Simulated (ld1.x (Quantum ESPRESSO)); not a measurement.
**A TM potential for cobalt, from input to tests**

Aim: build the potential from the settings below, then test how well it stands in for the atom: other configurations, scattering, ghost states and the plane-wave cutoff that it needs.

Method: ld1.x (Quantum ESPRESSO) 7.5, LDA (PW92), scalar-relativistic.

### Step 1. The design

Typed settings, in words:

```
element                        : cobalt (Co, Z = 27)
type                           : norm-conserving Troullier–Martins (Kleinman–Bylander form)
frozen core                    : [Ne]
valence charge                 : 17
reference configuration        : 3s2 3p6 3d7 4s2 4p0
partial waves                  : 3p (bound): rc 0.75 bohr; 3d (bound): rc 1.35 bohr; 3s (bound): rc 1.00 bohr
occupied shells without a wave : 4s
local potential                : the s channel
core correction                : Bessel-smoothed model core inside 0.65 bohr
```

An earlier all-electron run gives the scale for the radii.

All-electron outer shells of the reference configuration (LDA (PW92), scalar-relativistic, ld1.x):

| shell | level (eV) | outermost node (bohr) | outermost maximum (bohr) |
| --- | --- | --- | --- |
| 2s | -897.08 | 0.08 | 0.21 |
| 2p | -769.44 | – | 0.17 |
| 3s | -101.87 | 0.31 | 0.67 |
| 3p | -65.52 | 0.28 | 0.68 |
| 3d | -8.46 | – | 0.66 |
| 4s | -5.67 | 0.96 | 2.29 |
| 4p | -1.39 | 1.05 | 3.21 |

### Step 2. Generation

File Co.in:

```
 &input
   title='Co', zed=27., rel=1, dft='PW', iswitch=3,
   config='[Ar] 3d7 4s2 4p0',
   nld=3, rlderiv=1.50, eminld=-9.0, emaxld=5.0, deld=0.04
 /
 &inputp
   pseudotype=2, tm=.true., lloc=0,
   nlcc=.true., new_core_ps=.true., rcore=0.65,
   file_pseudopw='Co.UPF', file_wfcaegen='ae.wfc', file_wfcncgen='nc.wfc', file_beta='beta', file_chi='chi'
 /
3
3P  2  1   6.00   0.00  0.75  0.75  0.0
3D  3  2   7.00   0.00  1.35  1.35  0.0
3S  1  0   2.00   0.00  1.00  1.00  0.0
 &test
   configts(1)='3s2 3p6 3d7 4s2 4p0'
 /
```

Run with:

```sh
$ ld1.x < Co.in > Co.out
```

Output in Co.out (without the banner and most projector matrices):

```text
     Program LD1 v.7.5
     --------------------------- All-electron run ----------------------------

     Co
     scalar relativistic calculation

     atomic number is 27.00
     dft =PW   lsd =0 sic =0 latt =0  beta=0.20 tr2=1.0E-14
     Exchange-correlation= PW
                           (   1   4   0   0   0   0   0)
     mesh =1193 r(mesh) =  99.89935 a.u. xmin = -7.00 dx = 0.01250
     1 Ry =  13.60569312 eV, c = 137.03599908

     n l     nl                  e(Ry)          e(Ha)          e(eV)
     1 0     1S 1( 2.00)      -556.8791      -278.4396     -7576.7263
     2 0     2S 1( 2.00)       -65.9344       -32.9672      -897.0829
     2 1     2P 1( 6.00)       -56.5530       -28.2765      -769.4428
     3 0     3S 1( 2.00)        -7.4875        -3.7438      -101.8728
     3 1     3P 1( 6.00)        -4.8153        -2.4077       -65.5155
     3 2     3D 1( 7.00)        -0.6219        -0.3109        -8.4612
     4 0     4S 1( 2.00)        -0.4170        -0.2085        -5.6737
     4 1     4P 1( 0.00)        -0.1019        -0.0509        -1.3864

     final scf error:  1.4E-15 reached in  26 iterations

     Etot =   -2781.554957 Ry,   -1390.777478 Ha,  -37844.983144 eV

     Ekin =    2816.198605 Ry,    1408.099303 Ha,   38316.333993 eV
     Encl =   -6668.366426 Ry,   -3334.183213 Ha,  -90727.747225 eV
     Eh   =    1184.410190 Ry,     592.205095 Ha,   16114.721579 eV
     Exc  =    -113.797326 Ry,     -56.898663 Ha,   -1548.291491 eV

     normalization and overlap integrals

     s(1S/1S) =  1.000000  <r> =   0.0563  <r2> =    0.0043  r(max) =   0.0370
     s(2S/2S) =  1.000000  <r> =   0.2560  <r2> =    0.0774  r(max) =   0.2131
     s(2P/2P) =  1.000000  <r> =   0.2252  <r2> =    0.0623  r(max) =   0.1723
     s(3S/3S) =  1.000000  <r> =   0.7752  <r2> =    0.6947  r(max) =   0.6731
     s(3P/3P) =  1.000000  <r> =   0.8170  <r2> =    0.7892  r(max) =   0.6816
     s(3D/3D) =  1.000000  <r> =   1.0710  <r2> =    1.5558  r(max) =   0.6648
     s(4S/4S) =  1.000000  <r> =   2.8691  <r2> =    9.6068  r(max) =   2.2914
     s(4P/4P) =  1.000000  <r> =   4.2681  <r2> =   22.0003  r(max) =   3.2113

     ------------------------ End of All-electron run ------------------------

     --------------------- Generating NC pseudopotential ---------------------

      Generating local pot.: lloc=0, matching radius rcloc =   1.0000

      Computing core charge for nlcc:

       r > 0.66 : true rho core
      Core charge pseudized with two Bessel functions
      Integrated core pseudo-charge :   3.11

      Wfc   3P  rcut= 0.744  Using Troullier-Martins method

      Wfc   3D  rcut= 1.355  Using Troullier-Martins method

     ------------------- End of pseudopotential generation -------------------

     [... the all-electron block is printed once more ...]


     Computing logarithmic derivative in   1.50747
     Computing logarithmic derivative in   1.50747
     Computing the partial wave expansion
       no projector for channel:   0
     R is outside the sphere for l=    1 j= 0.00
     R is outside the sphere for l=    2 j= 0.00

     ---------------------- Testing the pseudopotential ----------------------

     Co
     scalar relativistic calculation

     atomic number is 27.00   valence charge is 17.00
     dft =PW   lsd =0 sic =0 latt =0  beta=0.20 tr2=1.0E-14
     mesh =1193 r(mesh) =  99.89935 xmin = -7.00 dx = 0.01250

     n l     nl             e AE (Ry)        e PS (Ry)    De AE-PS (Ry)
     1 0     3S   1( 2.00)       -7.48751       -7.48756        0.00005
     2 1     3P   1( 6.00)       -4.81530       -4.81546        0.00016
     3 2     3D   1( 7.00)       -0.62189       -0.62189        0.00000
     2 0     4S   1( 2.00)       -0.41701       -0.43605        0.01904  !
     3 1     4P   1( 0.00)       -0.10190       -0.10390        0.00200

     eps = 5.8E-15  iter = 20

     Etot =   -2781.554957 Ry,   -1390.777478 Ha,  -37844.983144 eV
     Etotps =  -292.180201 Ry,    -146.090101 Ha,   -3975.314153 eV

     Ekin =     150.025063 Ry,      75.012532 Ha,    2041.194970 eV
     Encl =    -608.420135 Ry,    -304.210067 Ha,   -8277.977642 eV
     Ehrt =     248.234960 Ry,     124.117480 Ha,    3377.408695 eV
     Ecxc =     -33.586596 Ry,     -16.793298 Ha,    -456.968920 eV
     (Ecc =      -2.942256 Ry,      -1.471128 Ha,     -40.031437 eV)
     Epseu=     -48.433494 Ry,     -24.216747 Ha,    -658.971256 eV

     ---------------------- End of pseudopotential test ----------------------
```

It took 1.8 s on 1 thread, shared host. This counts the later configuration tests of the new file too.

All-electron and pseudo partial waves u(r) = r·R(r), from the program's wave files:

| r (bohr) | 3d AE | 3d PS | 3s AE | 3s PS |
| --- | --- | --- | --- | --- |
| 0.068 | 0.0330 | 0.0050 | 0.0623 | 0.1288 |
| 0.135 | 0.1548 | 0.0374 | -0.5753 | 0.2577 |
| 0.202 | 0.3265 | 0.1161 | -0.6388 | 0.3906 |
| 0.270 | 0.5051 | 0.2481 | -0.2990 | 0.5310 |
| 0.338 | 0.6605 | 0.4214 | 0.1703 | 0.6767 |
| 0.405 | 0.7799 | 0.6085 | 0.5970 | 0.8225 |
| 0.473 | 0.8654 | 0.7859 | 0.9254 | 0.9649 |
| 0.540 | 0.9180 | 0.9238 | 1.1334 | 1.0874 |
| 0.608 | 0.9448 | 1.0127 | 1.2411 | 1.1783 |
| 0.675 | 0.9506 | 1.0487 | 1.2676 | 1.2221 |
| 0.742 | 0.9414 | 1.0424 | 1.2380 | 1.2157 |
| 0.810 | 0.9211 | 1.0065 | 1.1704 | 1.1635 |
| 0.878 | 0.8932 | 0.9550 | 1.0806 | 1.0795 |
| 0.945 | 0.8609 | 0.8997 | 0.9816 | 0.9816 |
| 1.013 | 0.8252 | 0.8456 | 0.8783 | 0.8783 |
| 1.080 | 0.7886 | 0.7972 | 0.7788 | 0.7788 |
| 1.148 | 0.7509 | 0.7535 | 0.6835 | 0.6835 |
| 1.215 | 0.7140 | 0.7145 | 0.5968 | 0.5968 |
| 1.283 | 0.6773 | 0.6773 | 0.5171 | 0.5171 |
| 1.350 | 0.6422 | 0.6422 | 0.4469 | 0.4469 |
| 1.418 | 0.6078 | 0.6078 | 0.3838 | 0.3838 |
| 1.485 | 0.5753 | 0.5753 | 0.3292 | 0.3292 |
| 1.553 | 0.5438 | 0.5438 | 0.2809 | 0.2809 |
| 1.620 | 0.5143 | 0.5143 | 0.2397 | 0.2397 |
| 1.688 | 0.4858 | 0.4858 | 0.2036 | 0.2036 |
| 1.755 | 0.4592 | 0.4592 | 0.1730 | 0.1730 |

(Part 1 of 2 ends here.)
